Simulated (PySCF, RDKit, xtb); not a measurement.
# Which structure has the formula AlSnH5S?, part 2 of 4

Given the formula AlSnH5S and nothing else, which arrangement of the atoms is the most stable in the gas at 298.15 K, and what are its properties?

xtb, the unnamed code and PySCF; isolated molecules. Earlier steps stand in the parts before.

### 6 Refinement at PBE0-D4/def2-SVP

3 candidates are relaxed at PBE0-D4/def2-SVP (chosen among the lowest in one piece). The first, c132ar:

File input.xyz:

```xyz
8

Al     1.113369    -0.755757    -1.196200
S      2.329420     1.256021    -0.927494
Sn     0.476860     1.310361     0.993970
H      0.257944    -0.663435    -2.530739
H      1.990366    -1.982147    -0.716586
H      1.635606     1.973075    -1.843127
H     -0.017285    -0.329504     0.073950
H      1.630774     0.299446     1.888628
```

File job.py:

```python
from pyscf import gto, dft
from pyscf.geomopt.geometric_solver import kernel as optimise

system = gto.M(
    atom='input.xyz',
    basis='def2-svp',
    ecp={'Sn': 'def2-svp'},
    max_memory=3720,
    verbose=3,
)

mf = dft.RKS(system)
mf.xc = 'pbe0'
mf = mf.density_fit(auxbasis='def2-universal-jkfit')
mf.conv_tol = 1e-09
mf.grids.level = 3
mf.max_cycle = 100
mf.disp = 'd4'
converged, mol_eq = optimise(mf, maxsteps=120, convergence_set='GAU')
print('converged:', converged)
print(mol_eq.tostring())

mf.reset(mol_eq)
system = mol_eq
mf.kernel()
if not mf.converged:
    mf = mf.newton().run(mf.mo_coeff, mf.mo_occ)
e_final = mf.e_tot
print('E(%s) = %.9f' % ('PBE0', e_final))
```

Run with:

```
$ OMP_NUM_THREADS=2 python job.py
```

The log of the run:

```text
#|     Arguments passed to driver run_optimizer():      |#
convergence_set           GAU
maxiter                   120
----------------------------------------------------------
Custom engine selected.
Bonds will be generated from interatomic distances less than 1.20 times sum of covalent radii
24 internal coordinates being used (instead of 24 Cartesians)
Internal coordinate system (atoms numbered from 1):
Distance 1-2
Distance 1-3
Distance 1-4
Distance 1-5
Distance 1-7
Distance 2-3
Distance 2-6
Distance 3-7
Distance 3-8
Angle 2-1-4
Angle 2-1-5
Angle 2-1-7
Angle 3-1-5
Angle 3-1-7
Angle 4-1-5
Angle 4-1-7
Angle 5-1-7
Angle 1-2-3
Angle 1-2-6
Angle 3-2-6
Angle 1-3-7
Angle 1-3-8
Angle 2-3-7
Angle 2-3-8
Angle 7-3-8
Angle 1-7-3
Out-of-Plane 1-2-3-7
Out-of-Plane 1-3-4-5
Out-of-Plane 3-1-2-7
Dihedral 3-1-2-6
Dihedral 4-1-2-3
Dihedral 4-1-2-6
Dihedral 5-1-2-3
Dihedral 5-1-2-6
Dihedral 7-1-2-3
Dihedral 7-1-2-6
Dihedral 2-1-3-7
Dihedral 2-1-3-8
Dihedral 4-1-3-2
Dihedral 4-1-3-7
Dihedral 4-1-3-8
Dihedral 5-1-3-2
Dihedral 5-1-3-7
Dihedral 5-1-3-8
Dihedral 7-1-3-2
Dihedral 7-1-3-8
Dihedral 2-1-7-3
Dihedral 4-1-7-3
Dihedral 5-1-7-3
Dihedral 1-2-3-7
Dihedral 1-2-3-8
Dihedral 6-2-3-1
Dihedral 6-2-3-7
Dihedral 6-2-3-8
Dihedral 2-3-7-1
Dihedral 8-3-7-1
Translation-X 1-8
Translation-Y 1-8
Translation-Z 1-8
Rotation-A 1-8
Rotation-B 1-8
Rotation-C 1-8
> ===== Optimization Info: ====
> Job type: Energy minimization
> Maximum number of optimization cycles: 120
> Initial / maximum trust radius (Angstrom): 0.100 / 0.300
> Convergence Criteria:
> Will converge when all 5 criteria are reached:
>  |Delta-E| < 1.00e-06
>  RMS-Grad  < 3.00e-04
>  Max-Grad  < 4.50e-04
>  RMS-Disp  < 1.20e-03
>  Max-Disp  < 1.80e-03
> === End Optimization Info ===

Geometry optimization cycle 1
Cartesian coordinates (Angstrom)
 Atom        New coordinates             dX        dY        dZ
  Al   1.113369  -0.755757  -1.196200    0.000000  0.000000  0.000000
   S   2.329420   1.256021  -0.927494    0.000000  0.000000  0.000000
  Sn   0.476860   1.310361   0.993970   -0.000000  0.000000 -0.000000
   H   0.257944  -0.663435  -2.530739    0.000000  0.000000  0.000000
   H   1.990366  -1.982147  -0.716586   -0.000000  0.000000  0.000000
   H   1.635606   1.973075  -1.843127   -0.000000  0.000000  0.000000
   H  -0.017285  -0.329504   0.073950    0.000000  0.000000  0.000000
   H   1.630774   0.299446   1.888628   -0.000000  0.000000  0.000000

WARN: Mole.unit (angstrom) is changed to Bohr

converged SCF energy = -857.508013476557
--------------- DFRKS_Scanner gradients ---------------
         x                y                z
0 Al    -0.0009931026    -0.0004052632     0.0004645641
1 S     0.0014711765     0.0002015668     0.0001920308
2 Sn    -0.0008851867    -0.0002611339     0.0000482375
3 H     0.0001045142    -0.0002177922     0.0000494324
4 H    -0.0000995556     0.0000711833    -0.0002733596
5 H    -0.0004326464     0.0003921592    -0.0004459047
6 H     0.0007760757     0.0003079781    -0.0000204058
7 H     0.0000633326    -0.0001095625    -0.0000571790
----------------------------------------------
cycle 1: E = -857.508013477  dE = -857.508  norm(grad) = 0.00242268
Step    0 : Gradient = 8.565e-04/1.497e-03 (rms/max) Energy = -857.5080134766
Hessian Eigenvalues: 2.74554e-02 3.79869e-02 4.30646e-02 ... 1.35212e-01 1.37086e-01 2.53160e-01

Geometry optimization cycle 2
Cartesian coordinates (Angstrom)
 Atom        New coordinates             dX        dY        dZ
  Al   1.114419  -0.755453  -1.196996    0.001050  0.000304 -0.000796
   S   2.326500   1.254675  -0.925991   -0.002920 -0.001346  0.001503
  Sn   0.478998   1.311792   0.994554    0.002138  0.001431  0.000584
   H   0.259491  -0.660596  -2.532205    0.001547  0.002839 -0.001466
   H   1.991150  -1.982259  -0.715486    0.000784 -0.000112  0.001100
   H   1.634100   1.970795  -1.841180   -0.001506 -0.002280  0.001947
   H  -0.019638  -0.329871   0.073501   -0.002353 -0.000367 -0.000449
   H   1.631642   0.300743   1.889810    0.000868  0.001297  0.001182
converged SCF energy = -857.508029482882
--------------- DFRKS_Scanner gradients ---------------
         x                y                z
0 Al    -0.0005479254    -0.0000716810     0.0002339798
1 S     0.0004355794     0.0002143478    -0.0000592796
2 Sn    -0.0003891458    -0.0000138771     0.0000138014
3 H     0.0000191590    -0.0001367830    -0.0000323938
4 H     0.0000126758    -0.0000759723    -0.0001593848
5 H    -0.0000343094    -0.0000275647     0.0000593830
6 H     0.0005138270     0.0001176059    -0.0000390745
7 H    -0.0000067311    -0.0000295826    -0.0000600201
----------------------------------------------
cycle 2: E = -857.508029483  dE = -1.60063e-05  norm(grad) = 0.00104496
Step    1 : Displace = 2.600e-03/3.410e-03 (rms/max) Trust = 1.000e-01 (=) Grad = 3.694e-04/6.001e-04 (rms/max) E (change) = -857.5080294829 (-1.601e-05) Quality = 1.393
Hessian Eigenvalues: 2.50334e-02 3.79401e-02 4.16698e-02 ... 1.35537e-01 1.39787e-01 2.74589e-01

Geometry optimization cycle 3
Cartesian coordinates (Angstrom)
 Atom        New coordinates             dX        dY        dZ
  Al   1.115568  -0.754746  -1.197033    0.001149  0.000707 -0.000037
   S   2.324220   1.254093  -0.924743   -0.002280 -0.000582  0.001248
  Sn   0.480668   1.312139   0.995817    0.001669  0.000347  0.001264
   H   0.261822  -0.657243  -2.532854    0.002331  0.003353 -0.000648
   H   1.991487  -1.981123  -0.712911    0.000337  0.001136  0.002574
   H   1.632849   1.970073  -1.840674   -0.001251 -0.000722  0.000505
   H  -0.022993  -0.330207   0.073502   -0.003355 -0.000336  0.000001
   H   1.632539   0.300438   1.891543    0.000896 -0.000306  0.001732
converged SCF energy = -857.508035147943
--------------- DFRKS_Scanner gradients ---------------
         x                y                z
0 Al    -0.0001010221     0.0000790741     0.0000182357
1 S    -0.0000990993    -0.0000535911     0.0000400132
2 Sn    -0.0000387925     0.0001697745    -0.0000567289
3 H     0.0000022220    -0.0000426800    -0.0000299585
4 H     0.0000193379    -0.0000683935    -0.0000939804
5 H     0.0000254924    -0.0000501053     0.0000566104
6 H     0.0002022582    -0.0000466721     0.0000049978
7 H    -0.0000085045    -0.0000124276     0.0000169179
----------------------------------------------
cycle 3: E = -857.508035148  dE = -5.66506e-06  norm(grad) = 0.000362255
Step    2 : Displace = 2.417e-03/3.386e-03 (rms/max) Trust = 1.414e-01 (+) Grad = 1.281e-04/2.076e-04 (rms/max) E (change) = -857.5080351479 (-5.665e-06) Quality = 1.159
Hessian Eigenvalues: 1.95089e-02 3.77500e-02 4.11319e-02 ... 1.36342e-01 1.42342e-01 2.74572e-01

Geometry optimization cycle 4
Cartesian coordinates (Angstrom)
 Atom        New coordinates             dX        dY        dZ
  Al   1.115988  -0.754028  -1.196394    0.000420  0.000718  0.000639
   S   2.323855   1.254803  -0.924149   -0.000366  0.000710  0.000594
  Sn   0.480839   1.311486   0.996871    0.000171 -0.000653  0.001054
   H   0.262920  -0.655838  -2.532553    0.001098  0.001405  0.000301
   H   1.991476  -1.979924  -0.710574   -0.000011  0.001199  0.002337
   H   1.632720   1.970786  -1.840346   -0.000129  0.000713  0.000329
   H  -0.024752  -0.330045   0.073672   -0.001759  0.000162  0.000170
   H   1.632822   0.299358   1.891776    0.000283 -0.001080  0.000233
converged SCF energy = -857.5080363857
--------------- DFRKS_Scanner gradients ---------------
         x                y                z
0 Al    -0.0000027979     0.0000758234    -0.0000272916
1 S    -0.0001362299    -0.0000793543     0.0000341633
2 Sn     0.0000355664     0.0001208534    -0.0000635299
3 H     0.0000031306    -0.0000053767    -0.0000192101
4 H     0.0000076888    -0.0000442018    -0.0000671170
5 H     0.0000324240    -0.0000288133     0.0000198441
6 H     0.0000859403    -0.0000763918     0.0000511176
7 H    -0.0000238901     0.0000128109     0.0000273275
----------------------------------------------
cycle 4: E = -857.508036386  dE = -1.23776e-06  norm(grad) = 0.000280977
Step    3 : Displace = 1.225e-03/1.996e-03 (rms/max) Trust = 2.000e-01 (+) Grad = 9.934e-05/1.613e-04 (rms/max) E (change) = -857.5080363857 (-1.238e-06) Quality = 1.514
Hessian Eigenvalues: 8.47858e-03 3.75973e-02 4.17146e-02 ... 1.35412e-01 1.38537e-01 2.70916e-01

Geometry optimization cycle 5
Cartesian coordinates (Angstrom)
 Atom        New coordinates             dX        dY        dZ
  Al   1.116647  -0.752294  -1.194612    0.000659  0.001734  0.001782
   S   2.323615   1.256955  -0.922394   -0.000239  0.002152  0.001755
  Sn   0.480634   1.310077   0.999339   -0.000205 -0.001409  0.002468
   H   0.265049  -0.653747  -2.531602    0.002129  0.002091  0.000951
   H   1.991266  -1.977205  -0.705208   -0.000211  0.002719  0.005366
   H   1.632510   1.972972  -1.838761   -0.000210  0.002185  0.001584
   H  -0.027859  -0.328969   0.073739   -0.003107  0.001076  0.000067
   H   1.633347   0.296464   1.891665    0.000525 -0.002894 -0.000111
converged SCF energy = -857.508037778572
--------------- DFRKS_Scanner gradients ---------------
         x                y                z
0 Al     0.0000680760     0.0000462588    -0.0000627794
1 S    -0.0000743131    -0.0000567298     0.0000073221
2 Sn     0.0000591999     0.0000040709    -0.0000962055
3 H     0.0000001170     0.0000431663     0.0000003436
4 H    -0.0000138387    -0.0000054150    -0.0000164306
5 H     0.0000295299     0.0000097496    -0.0000374783
6 H    -0.0000553047    -0.0000949921     0.0001144877
7 H    -0.0000112570     0.0000305159     0.0000444099
----------------------------------------------
cycle 5: E = -857.508037779  dE = -1.39287e-06  norm(grad) = 0.000255406
Step    4 : Displace = 2.602e-03/4.497e-03 (rms/max) Trust = 2.828e-01 (+) Grad = 9.030e-05/1.587e-04 (rms/max) E (change) = -857.5080377786 (-1.393e-06) Quality = 1.159
Hessian Eigenvalues: 5.02812e-03 3.78276e-02 4.21529e-02 ... 1.35920e-01 1.42754e-01 2.73177e-01

Geometry optimization cycle 6
Cartesian coordinates (Angstrom)
 Atom        New coordinates             dX        dY        dZ
  Al   1.117076  -0.750744  -1.192905    0.000429  0.001551  0.001707
   S   2.323526   1.258961  -0.920278   -0.000089  0.002005  0.002116
  Sn   0.480334   1.309337   1.001812   -0.000300 -0.000739  0.002473
   H   0.266830  -0.652721  -2.530752    0.001782  0.001026  0.000850
   H   1.991055  -1.974969  -0.700810   -0.000211  0.002237  0.004398
   H   1.632075   1.975037  -1.836414   -0.000435  0.002066  0.002348
   H  -0.029813  -0.327327   0.073544   -0.001954  0.001642 -0.000195
   H   1.633480   0.293841   1.891386    0.000133 -0.002623 -0.000279
converged SCF energy = -857.508038462531
--------------- DFRKS_Scanner gradients ---------------
         x                y                z
0 Al     0.0000607314     0.0000261049    -0.0000685216
1 S     0.0000000804    -0.0000228566    -0.0000056574
2 Sn     0.0000422223    -0.0000662329    -0.0001006405
3 H    -0.0000049869     0.0000574337     0.0000125516
4 H    -0.0000248309     0.0000111445     0.0000154973
5 H     0.0000194241     0.0000230291    -0.0000557335
6 H    -0.0000888207    -0.0000915001     0.0001229407
7 H    -0.0000011670     0.0000404952     0.0000320289
----------------------------------------------
cycle 6: E = -857.508038463  dE = -6.8396e-07  norm(grad) = 0.000261603
Step    5 : Displace = 2.109e-03/3.627e-03 (rms/max) Trust = 3.000e-01 (+) Grad = 9.249e-05/1.771e-04 (rms/max) E (change) = -857.5080384625 (-6.840e-07) Quality = 1.135
Hessian Eigenvalues: 2.35794e-03 3.81909e-02 4.20035e-02 ... 1.37369e-01 1.47959e-01 2.74691e-01

Geometry optimization cycle 7
Cartesian coordinates (Angstrom)
 Atom        New coordinates             dX        dY        dZ
  Al   1.117855  -0.747541  -1.189278    0.000779  0.003203  0.003627
   S   2.323179   1.263012  -0.915201   -0.000347  0.004052  0.005077
  Sn   0.479814   1.308682   1.007456   -0.000520 -0.000655  0.005644
   H   0.270623  -0.651344  -2.529142    0.003793  0.001377  0.001610
   H   1.990750  -1.970595  -0.692443   -0.000305  0.004374  0.008367
   H   1.630753   1.979292  -1.830494   -0.001322  0.004255  0.005919
   H  -0.033084  -0.323086   0.073035   -0.003270  0.004240 -0.000509
   H   1.633179   0.288417   1.891342   -0.000301 -0.005424 -0.000044
converged SCF energy = -857.508039356716
--------------- DFRKS_Scanner gradients ---------------
         x                y                z
0 Al     0.0000206131     0.0000027295    -0.0000696242
1 S     0.0000997731     0.0000271165    -0.0000162971
2 Sn    -0.0000113979    -0.0001209652    -0.0000879094
3 H    -0.0000157766     0.0000590832     0.0000234050
4 H    -0.0000348492     0.0000242061     0.0000605042
5 H     0.0000009854     0.0000238308    -0.0000579684
6 H    -0.0000832756    -0.0000730183     0.0000951491
7 H     0.0000273319     0.0000362054     0.0000030220
----------------------------------------------
cycle 7: E = -857.508039357  dE = -8.94185e-07  norm(grad) = 0.000275301
Step    6 : Displace = 4.129e-03/7.161e-03 (rms/max) Trust = 3.000e-01 (=) Grad = 9.733e-05/1.500e-04 (rms/max) E (change) = -857.5080393567 (-8.942e-07) Quality = 0.819
Hessian Eigenvalues: 1.52769e-03 3.75616e-02 4.09415e-02 ... 1.37749e-01 1.45457e-01 2.73564e-01

Geometry optimization cycle 8
Cartesian coordinates (Angstrom)
 Atom        New coordinates             dX        dY        dZ
  Al   1.118599  -0.744244  -1.185381    0.000744  0.003296  0.003897
   S   2.322575   1.267030  -0.909281   -0.000604  0.004018  0.005920
  Sn   0.479464   1.308858   1.013931   -0.000350  0.000175  0.006475
   H   0.274740  -0.650385  -2.527550    0.004117  0.000959  0.001591
   H   1.990714  -1.966336  -0.684743   -0.000036  0.004259  0.007700
   H   1.629046   1.983690  -1.823428   -0.001706  0.004398  0.007066
   H  -0.035861  -0.317991   0.072711   -0.002777  0.005096 -0.000324
   H   1.632017   0.282956   1.892347   -0.001163 -0.005460  0.001006
converged SCF energy = -857.508039897132
--------------- DFRKS_Scanner gradients ---------------
         x                y                z
0 Al    -0.0000160903    -0.0000096675    -0.0000674197
1 S     0.0001285682     0.0000441376    -0.0000138508
2 Sn    -0.0000469624    -0.0001046521    -0.0000399742
3 H    -0.0000199574     0.0000393506     0.0000215651
4 H    -0.0000341023     0.0000228807     0.0000790413
5 H    -0.0000133980     0.0000090734    -0.0000417790
6 H    -0.0000334177    -0.0000436424     0.0000409117
7 H     0.0000392720     0.0000227809    -0.0000302295
----------------------------------------------
cycle 8: E = -857.508039897  dE = -5.40416e-07  norm(grad) = 0.00024155
Step    7 : Displace = 3.995e-03/6.658e-03 (rms/max) Trust = 3.000e-01 (=) Grad = 8.540e-05/1.366e-04 (rms/max) E (change) = -857.5080398971 (-5.404e-07) Quality = 0.580
Hessian Eigenvalues: 1.25594e-03 3.24760e-02 4.02430e-02 ... 1.35434e-01 1.38563e-01 2.71779e-01

Geometry optimization cycle 9
Cartesian coordinates (Angstrom)
 Atom        New coordinates             dX        dY        dZ
  Al   1.119180  -0.741512  -1.181905    0.000581  0.002732  0.003476
   S   2.321850   1.270196  -0.903677   -0.000725  0.003166  0.005604
  Sn   0.479276   1.309723   1.019901   -0.000189  0.000865  0.005969
   H   0.278308  -0.649717  -2.526136    0.003568  0.000668  0.001415
   H   1.991093  -1.963062  -0.679442    0.000379  0.003274  0.005301
   H   1.627502   1.987436  -1.816681   -0.001544  0.003746  0.006747
   H  -0.037757  -0.313329   0.072933   -0.001896  0.004662  0.000222
   H   1.630062   0.278739   1.894729   -0.001955 -0.004218  0.002381
converged SCF energy = -857.508040110867
--------------- DFRKS_Scanner gradients ---------------
         x                y                z
0 Al    -0.0000279494    -0.0000125176    -0.0000593746
1 S     0.0000766898     0.0000286468    -0.0000080832
2 Sn    -0.0000509236    -0.0000329406     0.0000165618
3 H    -0.0000140182     0.0000078428     0.0000075146
4 H    -0.0000224516     0.0000098877     0.0000638230
5 H    -0.0000156108    -0.0000115296    -0.0000180675
6 H     0.0000230709    -0.0000083975    -0.0000111900
7 H     0.0000353523    -0.0000003429    -0.0000443828
----------------------------------------------
cycle 9: E = -857.508040111  dE = -2.13735e-07  norm(grad) = 0.000157555
Step    8 : Displace = 2.994e-03/4.489e-03 (rms/max) Trust = 3.000e-01 (=) Grad = 5.570e-05/8.226e-05 (rms/max) E (change) = -857.5080401109 (-2.137e-07) Quality = 0.298
Hessian Eigenvalues: 1.27829e-03 2.38389e-02 4.00029e-02 ... 1.35422e-01 1.38839e-01 2.71792e-01

Geometry optimization cycle 10
Cartesian coordinates (Angstrom)
 Atom        New coordinates             dX        dY        dZ
  Al   1.119442  -0.740238  -1.179998    0.000262  0.001274  0.001907
   S   2.321432   1.271533  -0.900428   -0.000418  0.001337  0.003249
  Sn   0.479085   1.310493   1.023038   -0.000190  0.000770  0.003137
   H   0.279936  -0.649134  -2.525164    0.001628  0.000583  0.000972
   H   1.991687  -1.961759  -0.677963    0.000594  0.001303  0.001479
   H   1.626951   1.989350  -1.812828   -0.000551  0.001914  0.003853
   H  -0.038439  -0.311222   0.073694   -0.000682  0.002106  0.000761
   H   1.628258   0.277319   1.897397   -0.001804 -0.001420  0.002669
converged SCF energy = -857.508040161241
--------------- DFRKS_Scanner gradients ---------------
         x                y                z
0 Al    -0.0000137672    -0.0000119616    -0.0000442658
1 S     0.0000061079     0.0000052587    -0.0000073761
2 Sn    -0.0000226563     0.0000174387     0.0000433757
3 H    -0.0000036641    -0.0000129225    -0.0000053381
4 H    -0.0000103120    -0.0000010617     0.0000320784
5 H    -0.0000086710    -0.0000198887    -0.0000059752
6 H     0.0000392759     0.0000153120    -0.0000287421
7 H     0.0000179961    -0.0000116253    -0.0000374117
----------------------------------------------
cycle 10: E = -857.508040161  dE = -5.03733e-08  norm(grad) = 0.000106883
Step    9 : Displace = 1.109e-03/1.759e-03 (rms/max) Trust = 3.000e-01 (=) Grad = 3.779e-05/5.195e-05 (rms/max) E (change) = -857.5080401612 (-5.037e-08) Quality = 0.155
Hessian Eigenvalues: 1.27829e-03 2.38389e-02 4.00029e-02 ... 1.35422e-01 1.38839e-01 2.71792e-01
Converged! =D

converged: True
Al          1.11944220       -0.74023812       -1.17999769
S           2.32143234        1.27153349       -0.90042761
Sn          0.47908531        1.31049266        1.02303786
H           0.27993578       -0.64913393       -2.52516371
H           1.99168725       -1.96175881       -0.67796341
H           1.62695121        1.98935050       -1.81282786
H          -0.03843868       -0.31122227        0.07369375
H           1.62825835        0.27731927        1.89739723
converged SCF energy = -857.508040161248
E(PBE0) = -857.508040161
```

Run time: 71 s. Hardware: 2 threads of Arm Neoverse V1, shared host; peak memory 0.86 GiB.

Energy change by step (eV): 0.0000, -0.0004, -0.0006, -0.0006, -0.0007, -0.0007, -0.0007, -0.0007, -0.0007, -0.0007.

After the run. Bond lengths: Al1–S2 2.360 Å, S2–Sn3 2.664 Å, Al1–H4 1.588 Å, Al1–H5 1.583 Å, S2–H6 1.353 Å, Al1–H7 1.760 Å, Sn3–H7 1.949 Å, Sn3–H8 1.776 Å. Some angles: Al1–S2–Sn3 75.3°, Al1–H7–Sn3 112.0°, Al1–S2–H6 96.4°, Sn3–S2–H6 97.1°, S2–Al1–H4 108.7°, S2–Al1–H5 109.9°, S2–Al1–H7 92.5°, S2–Sn3–H7 79.6°, S2–Sn3–H8 84.2°, H4–Al1–H5 127.2°. H7 bridges Al1 and Sn3 (1.760 and 1.949 Å).

(Continued in part 3 of 4.)
